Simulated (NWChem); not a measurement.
# C$_{3}$H$_{6}$Si; SMILES CC#C[SiH3]

All runs: NWChem. Medium grid unless said otherwise, to which SCAN and Minnesota functionals are sensitive. All runs use the structure optimised with B3LYP/6-31G* (spherical d). Hybrids' shares of exact exchange are those that their runs print; pure functionals count as 0. The functionals differ in more than this share.

```csv
row,share of exact exchange,orbital gap (eV)
PBE/def2-TZVP,0.00,5.79
r2SCAN/def2-TZVP,0.00,6.26
B3LYP/def2-TZVP,0.20,withheld
PW6B95/def2-TZVP,0.28,8.05
Hartree-Fock/def2-TZVP,1.00,13.88
```

Question: Fit a straight line of the last column on the one before it, predict the withheld value, and compare with the run.

Answer: 
1. Means of the 4 shown rows: x = 0.320, y = 8.495. Slope Σ(x − x̄)(y − ȳ)/Σ(x − x̄)² = 5.260/0.6688 = 7.865; intercept 5.978.
2. The shown rows scatter about the line by 0.182 (root mean square); the largest residual is +0.28, at r2SCAN/def2-TZVP.
3. At x = 0.20 (B3LYP/def2-TZVP; inside the shown range) the line gives 7.55.
4. The run gives 7.47, -0.08 from the line, 0.4 times the scatter.
